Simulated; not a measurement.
# PdCl: a trial structure relaxed

Where does PdCl go from the start given, AuCd (B19) type (Pmma, No. 51)?

Computed with an electronic-structure code (DFT PBE, scalar-relativistic, plane waves, PAW, unless a step's input says otherwise).

1 further run of the same task is left out (set aside as unsound or not needed).

### 1 Starting point

The structure is orthorhombic, space group Pmma (No. 51). Conventional cell: a = 4.922 Å, b = 3.257 Å, c = 5.025 Å, α = 90.00°, β = 90.00°, γ = 90.00°. Pd (site symmetry mm2) is surrounded by 8 Cl at 2.99 to 3.02 Å and 4 Pd at 3.10 to 3.26 Å. Cl (site symmetry mm2) has 8 Pd at 2.99 to 3.02 Å as nearest neighbours.

As a file:

```cif
data_structure
_symmetry_space_group_name_H-M 'P 1'
_symmetry_Int_Tables_number 1
_cell_length_a 4.9220
_cell_length_b 3.2572
_cell_length_c 5.0254
_cell_angle_alpha 90.000
_cell_angle_beta 90.000
_cell_angle_gamma 90.000
_cell_volume 80.57
loop_
_atom_site_label
_atom_site_type_symbol
_atom_site_fract_x
_atom_site_fract_y
_atom_site_fract_z
_atom_site_occupancy
Pd1 Pd 0.75000 0.00000 0.68700 1
Pd2 Pd 0.25000 0.00000 0.31300 1
Cl1 Cl 0.75000 0.50000 0.18800 1
Cl2 Cl 0.25000 0.50000 0.81200 1
```

### 2 A first look at the start

Contents of input.yaml:

```yaml
crystal:
  lattice:
    - [4.9220134862, 0.0, 0.0]
    - [0.0, 3.2572148071, 0.0]
    - [0.0, 0.0, 5.0254171309]
  atoms:
    - { symbol: Pd, position: [0.75, 0.0, 0.687] }
    - { symbol: Pd, position: [0.25, 0.0, 0.313] }
    - { symbol: Cl, position: [0.75, 0.5, 0.188] }
    - { symbol: Cl, position: [0.25, 0.5, 0.812] }
basis:
  ecutwfc: 420
kpoints:
  mp_grid: { grid: [4, 6, 4] }
hamiltonian:
  xc: pbe
scf:
  occupations: { method: gaussian, width: 0.1 }
  lower_state_search: "off"
output:
  forces: true
  stress: true
  eigenvalues: true
```

On the command line:

```sh
> dft run input.yaml --threads 1 --pin off --max-ram 2560MiB --backend cpu --events-out ev --progress --plain --runs-dir out
```

What it wrote, cut to the lines that bear on the results:

```text
Warning: RAYON_NUM_THREADS=1 ignored (pool sized by the plan → 1); use --threads N
[...]
Pseudopotentials: kind: paw
Pseudopotential: Pd, paw, valence charge 18, recommended cutoff 420 eV (normal), Pd.paw
Pseudopotential: Cl, paw, valence charge 7, recommended cutoff 420 eV (normal), Cl.paw
Functional definition: PBE
[...]
Crystal: 4 atoms, lattice volume = 80.568 Å³
Basis set: ecut = 420 eV, 1575 PW (Γ), exchange–correlation on 72×48×72 points (8 copies of the dense FFT grid, shifted against one another)
Bands: 30, of which v1, the nominal top of the filled ones, is band 25 counted from 1 (24 counted from 0)
Symmetry: 8 space group operations
Space group: Pmma (ITA 51), of the structure as read, at distance tolerance 4.3e-5 Å
[...]
SCF converged after 7 iterations
Free energy (F): -16103.095020 eV
[...]
E sigma→0 (E₀):  -16103.063384 eV
Entropy (-TS):   -0.063271 eV (-15.818 meV/atom)
Fermi energy:    8.942085 eV
[...]
--- Forces (eV/Å), atoms counted from 1 ---
  atom   1  Pd     0.00000000     0.00000000    -0.08364512
  atom   2  Pd    -0.00000000    -0.00000000     0.08364512
  atom   3  Cl    -0.00000000    -0.00000000     0.85904409
  atom   4  Cl     0.00000000     0.00000000    -0.85904409
[...]
--- Stress (GPa, compression-positive) ---
       -5.389963       0.000000       0.000000
        0.000000      -5.354255       0.000000
        0.000000       0.000000      -9.585061
  P = ⅓ Tr σ = -6.7764 GPa (-67.764 kbar)
--- Band table (eV; the first three rows and the last of 36) ---
[...]
```

Wall time 6 s (1 thread of Arm Neoverse V1, shared host); peak memory 0.34 GiB.

The probe gives pressure -6.8 GPa, largest force 0.86 eV/Å, gap on this mesh none (metal). With stress or forces this large, a rough relaxation on a coarse mesh goes ahead of the careful one.

(Continued in part 2 of 3.)
